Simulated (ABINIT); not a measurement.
# Hf2N (P-6m2) in ABINIT: single point with PBEsol

Aim: the single point of Hf2N with PBEsol.

Everything below comes from runs of ABINIT 10.8.3 (patched build). Logs are shortened: lines on timing, memory, paths and dates and some standing lists are left out, and cuts for length are marked. The log counts tension as positive stress, the text compression.

### 1 The cell of the first run

It takes space group P-6m2 (No. 187, hexagonal). The conventional cell has a = 3.121 Å, b = 3.121 Å, c = 5.960 Å, α = 90.00°, β = 90.00°, γ = 120.00°. Around Hf (site symmetry 3m) lie 3 N at 2.33 Å. Around N (site symmetry -6m2) lie 6 Hf at 2.33 Å.

The cell was built by a generator and needn't be a form met in nature.

### 2 Single point, PBEsol (cell stretched)

Input file run.abi:

```
pp_dirpath "./"
pseudos "Hf.GGA_PBE-JTH.xml, N.GGA_PBE-JTH.xml"

acell 3*1.0 Angstrom
rprim
     3.1207032009     0.0000000000     0.0000000000
    -1.5603465346     2.7026027097     0.0000000000
     0.0000000000     0.0000000000     5.9595049292
ntypat 2
znucl 72 7
natom 3
typat 1 1 2
xred
     0.0000000000     0.0000000000     0.7474300000
     0.0000000000     0.0000000000     0.2525700000
     0.6666700000     0.3333300000     0.5000000000
chkprim 0
chksymtnons 0
tolsym 1.0e-6

ecut 22.0
pawecutdg 44.0
pawxcdev 0

kptopt 1
ngkpt 8 8 4
nshiftk 1
shiftk 0.0 0.0 0.0

ixc -116133

nband 19
occopt 3
tsmear 0.00183747

nstep 100
tolvrs 1.0e-9

iomode 3
prtwf 0
prtden 0
prteig 0
prtebands 0
```

Potentials or basis: JTH PAW PBE v2.0.

Started as:

```console
abinit run.abi > log 2>&1
```

run.abo:

```text
.Version 10.8.3 of ABINIT
 Symmetries : space group Pm (#  6); Bravais mP (primitive monocl.)
================================================================================
 Values of the parameters that define the memory need of the present run
     intxc =       0    ionmov =       0      iscf =      17    lmnmax =      18
     lnmax =       6     mgfft =      48  mpssoang =       3    mqgrid =    3363
     natom =       3  nloc_mem =       2    nspden =       1   nspinor =       1
    nsppol =       1      nsym =       2    n1xccc =       1    ntypat =       2
    occopt =       3   xclevel =       2
       mpw =        1698          nfft =       34992          nkpt =         102
 PAW method is used; the additional fine FFT grid is defined by:
   mgfftf=        72    nfftf =     93312
================================================================================
================================================================================

--------------------------------------------------------------------------------
------------- Echo of variables that govern the present computation ------------
--------------------------------------------------------------------------------
 -outvars: echo values of preprocessed input variables --------
            acell      1.8897261259E+00  1.8897261259E+00  1.8897261259E+00 Bohr
              amu      1.78490000E+02  1.40067400E+01
          chkprim           0
      chksymtnons           0
             ecut      2.20000000E+01 Hartree
                       outvar_i_n : Printing only first  50 k-points.
              ixc     -116133
                       outvar_i_n : Printing only first  50 k-points.
         kptrlatt        8    0    0      0    8    0      0    0    4
          kptrlen      4.50473286E+01
            natom           3
            nband          19
            ngfft          27      27      48
          ngfftdg          36      36      72
             nkpt         102
            nstep         100
             nsym           2
           ntypat           2
                       prtocc : prtvol=0, do not print more k-points.
           occopt           3
        pawecutdg      4.40000000E+01 Hartree
         pawxcdev           0
           prtden           0
        prtebands           0
           prteig           0
            prtwf           0
            rprim      3.1207032009E+00  0.0000000000E+00  0.0000000000E+00
                      -1.5603465346E+00  2.7026027097E+00  0.0000000000E+00
                       0.0000000000E+00  0.0000000000E+00  5.9595049292E+00
          spgroup           6
           tolsym      1.00000000E-06
           tolvrs      1.00000000E-09
           tsmear      1.83747000E-03 Hartree
            typat      1  1  2
           useylm           1
                       outvars : Printing only first  50 k-points.
           xangst      0.0000000000E+00  0.0000000000E+00  4.4543127692E+00
                       0.0000000000E+00  0.0000000000E+00  1.5051921600E+00
                       1.5603688926E+00  9.0085856122E-01  2.9797524646E+00
            xcart      0.0000000000E+00  0.0000000000E+00  8.4174312130E+00
                       0.0000000000E+00  0.0000000000E+00  2.8444009492E+00
                       2.9486698623E+00  1.7023759589E+00  5.6309160811E+00
             xred      0.0000000000E+00  0.0000000000E+00  7.4743000000E-01
                       0.0000000000E+00  0.0000000000E+00  2.5257000000E-01
                       6.6667000000E-01  3.3333000000E-01  5.0000000000E-01
            znucl       72.00000    7.00000

================================================================================

 chkinp: Checking input parameters for consistency.

================================================================================
== DATASET  1 ==================================================================

--- !DatasetInfo
iteration_state: {dtset: 1, }
dimensions: {natom: 3, nkpt: 102, mband: 19, nsppol: 1, nspinor: 1, nspden: 1, mpw: 1698, }
cutoff_energies: {ecut:  22.0, pawecutdg:  44.0, }
electrons: {nelect:   2.90000000E+01, charge:   0.00000000E+00, occopt:   3.00000000E+00, tsmear:   1.83747000E-03, }
meta: {optdriver: 0, ionmov: 0, optcell: 0, iscf: 17, paral_kgb: 0, }
...

 Real(R)+Recip(G) space primitive vectors, cartesian coordinates (Bohr,Bohr^-1):
 R(1)=  5.8972744  0.0000000  0.0000000  G(1)=  0.1695699  0.0979011  0.0000000
 R(2)= -2.9486276  5.1071789  0.0000000  G(2)=  0.0000000  0.1958028  0.0000000
 R(3)=  0.0000000  0.0000000 11.2618322  G(3)=  0.0000000  0.0000000  0.0887955
 Unit cell volume ucvol=  3.3918877E+02 bohr^3
 Angles (23,13,12)=  9.00000000E+01  9.00000000E+01  1.19999970E+02 degrees
[... 70 lines left out ...]
lattice_lengths: [   5.89727,    5.89726,   11.26183, ]
lattice_angles: [ 90.000,  90.000, 120.000, ] # degrees, (23, 13, 12)
lattice_volume:   3.3918877E+02
convergence: {deltae:  3.112E-12, res2:  7.075E-11, residm:  6.349E-04, diffor: null, }
etotal    :  -1.10244556E+02
entropy   :   0.00000000E+00
fermie    :  -2.39225647E-02
cartesian_stress_tensor: # hartree/bohr^3
- [  4.33780660E-04,   1.30983493E-08,   0.00000000E+00, ]
- [  1.30983493E-08,   4.33770587E-04,   0.00000000E+00, ]
- [  0.00000000E+00,   0.00000000E+00,   4.55936580E-04, ]
pressure_GPa:  -1.2979E+01
xred      :
- [  0.0000E+00,   0.0000E+00,   7.4743E-01, Hf]
- [  0.0000E+00,   0.0000E+00,   2.5257E-01, Hf]
- [  6.6667E-01,   3.3333E-01,   5.0000E-01,  N]
cartesian_forces: # hartree/bohr
- [  7.98479370E-07,  -3.59514718E-07,  -1.46830136E-02, ]
- [  7.98479370E-07,  -3.59514718E-07,   1.46830136E-02, ]
- [ -1.59695874E-06,   7.19029436E-07,  -0.00000000E+00, ]
force_length_stats: {min:   1.75136534E-06, max:   1.46830137E-02, mean:   9.78925956E-03, }
...

 Integrated electronic density in atomic spheres:
 ------------------------------------------------
 Atom  Sphere_radius  Integrated_density
    1        2.41119          9.50989564
    2        2.41119          9.50989564
    3        1.20497          2.54997495

================================================================================

 ----iterations are completed or convergence reached----

 Mean square residual over all n,k,spin=   19.039E-07; max=  63.486E-05
 reduced coordinates (array xred) for    3 atoms
       0.000000000000      0.000000000000      0.747430000000
       0.000000000000      0.000000000000      0.252570000000
       0.666670000000      0.333330000000      0.500000000000
 rms dE/dt=  7.7950E-02; max dE/dt=  1.6536E-01; dE/dt below (all hartree)
    1      -0.000004658800      0.000004146269      0.165357635191
    2      -0.000004658800      0.000004146269     -0.165357635191
    3       0.000009467756     -0.000008425304      0.000000000000

 cartesian coordinates (angstrom) at end:
    1      0.00000000000000     0.00000000000000     4.45431276923196
    2      0.00000000000000     0.00000000000000     1.50519215996804
    3      1.56036889256578     0.90085856122430     2.97975246460000

 cartesian forces (hartree/bohr) at end:
    1      0.00000079847937    -0.00000035951472    -0.01468301363487
    2      0.00000079847937    -0.00000035951472     0.01468301363487
    3     -0.00000159695874     0.00000071902944    -0.00000000000000
 frms,max,avg= 6.9216390E-03 1.4683014E-02  -8.487E-09  3.765E-09  0.000E+00 h/b

 cartesian forces (eV/Angstrom) at end:
    1      0.00004105946006    -0.00001848699010    -0.75503091840033
    2      0.00004105946006    -0.00001848699010     0.75503091840033
    3     -0.00008211892013     0.00003697398019    -0.00000000000000
 frms,max,avg= 3.5592499E-01 7.5503092E-01  -4.364E-07  1.936E-07  0.000E+00 e/A
 length scales=  1.889726125908  1.889726125908  1.889726125908 bohr
              =  1.000000000000  1.000000000000  1.000000000000 angstroms
 Fermi (or HOMO) energy (hartree) =  -0.02392   Average Vxc (hartree)=  -0.43201
 Eigenvalues (hartree) for nkpt= 102  k points:
 kpt#   1, nband= 19, wtk=  0.00391, kpt=  0.0000  0.0000  0.0000 (reduced coord)
  -2.29795   -2.29623   -1.16539   -1.13462   -1.13316   -1.13316   -1.13042   -1.13042
  -0.57325   -0.25364   -0.18107   -0.13167   -0.13167   -0.08499    0.03812    0.04612
   0.04612    0.05412    0.05412
      occupation numbers for kpt#   1
   2.00000    2.00000    2.00000    2.00000    2.00000    2.00000    2.00000    2.00000
   2.00000    2.00000    2.00000    2.00000    2.00000    2.00000    0.00000    0.00000
   0.00000    0.00000    0.00000
 prteigrs : prtvol=0 or 1, do not print more k-points.

--- !EnergyTerms
iteration_state     : {dtset: 1, }
comment             : Components of total free energy in Hartree
kinetic             :  1.64870568971314E+01
hartree             :  1.62759929622281E+01
xc                  : -2.05435392682368E+01
Ewald energy        : -8.57707056253035E+01
psp_core            :  1.61378249258340E+01
local_psp           : -1.37904213784217E+01
PAW spherical_terms : -3.90399565763708E+01
internal            : -1.10243748063139E+02
'-kT*entropy'       : -8.06708434623412E-04
total_energy        : -1.10244554771574E+02
total_energy_eV     : -2.99990716140551E+03
...

--- !EnergyTermsDC
iteration_state     : {dtset: 1, }
comment             : '"Double-counting" decomposition of free energy'
band_energy         : -2.55093796588710E+01
Ewald energy        : -8.57707056253035E+01
psp_core            :  1.61378249258340E+01
xc_dc               : -2.57910608436512E+01
PAW spherical_terms :  1.06895718150373E+01
internal            : -1.10243749386954E+02
'-kT*entropy'       : -8.06708434623412E-04
total_energy_dc     : -1.10244556095389E+02
total_energy_dc_eV  : -2.99990719742835E+03
...

--- !EnergyTermsWithPAWCore
iteration_state     : {dtset: 1, }
comment             : 'Components of total free energy, including PAW core contributions'
Total energy        : -3.02026174876865E+04
Total energy DC     : -3.02026174890103E+04
Total energy (eV)   : -8.21855090097057E+05
Total energy DC (eV): -8.21855090133080E+05
...

 Cartesian components of stress tensor (hartree/bohr^3)
  sigma(1 1)=  4.33780660E-04  sigma(3 2)=  0.00000000E+00
  sigma(2 2)=  4.33770587E-04  sigma(3 1)=  0.00000000E+00
  sigma(3 3)=  4.55936580E-04  sigma(2 1)=  1.30983493E-08

-Cartesian components of stress tensor (GPa)         [Pressure= -1.2979E+01 GPa]
- sigma(1 1)=  1.27622676E+01  sigma(3 2)=  0.00000000E+00
- sigma(2 2)=  1.27619713E+01  sigma(3 1)=  0.00000000E+00
- sigma(3 3)=  1.34141173E+01  sigma(2 1)=  3.85366740E-04

== END DATASET(S) ==============================================================
================================================================================

 -outvars: echo values of variables after computation  --------
            acell      1.8897261259E+00  1.8897261259E+00  1.8897261259E+00 Bohr
           etotal     -1.1024455610E+02
            fcart      7.9847936989E-07 -3.5951471792E-07 -1.4683013635E-02
                       7.9847936989E-07 -3.5951471792E-07  1.4683013635E-02
                      -1.5969587398E-06  7.1902943585E-07 -0.0000000000E+00
            rprim      3.1207032009E+00  0.0000000000E+00  0.0000000000E+00
                      -1.5603465346E+00  2.7026027097E+00  0.0000000000E+00
                       0.0000000000E+00  0.0000000000E+00  5.9595049292E+00
           strten      4.3378066018E-04  4.3377058709E-04  4.5593658026E-04
                       0.0000000000E+00  0.0000000000E+00  1.3098349257E-08
           xangst      0.0000000000E+00  0.0000000000E+00  4.4543127692E+00
                       0.0000000000E+00  0.0000000000E+00  1.5051921600E+00
                       1.5603688926E+00  9.0085856122E-01  2.9797524646E+00
             xred      0.0000000000E+00  0.0000000000E+00  7.4743000000E-01
                       0.0000000000E+00  0.0000000000E+00  2.5257000000E-01
                       6.6667000000E-01  3.3333000000E-01  5.0000000000E-01
 Calculation completed.
```

Run time: 2.5 min. Hardware: 1 thread of Arm Neoverse V1, shared host; peak memory 0.21 GiB.

What came out:

| Quantity | Value |
| --- | --- |
| Free energy | -2999.9072 eV |
| Largest force | 0.755 eV/Å |
| Band gap on the k mesh | none (metal or under the smearing width) |
| Valence electrons inside the program's atomic spheres | Hf 9.51; N 2.55 |

Forces on the atoms (eV/Å):
```
Hf   0.000  0.000 -0.755
Hf   0.000  0.000  0.755
N    0.000  0.000  0.000
```

The run has no spin-orbit coupling, so splittings on Hf are missing.
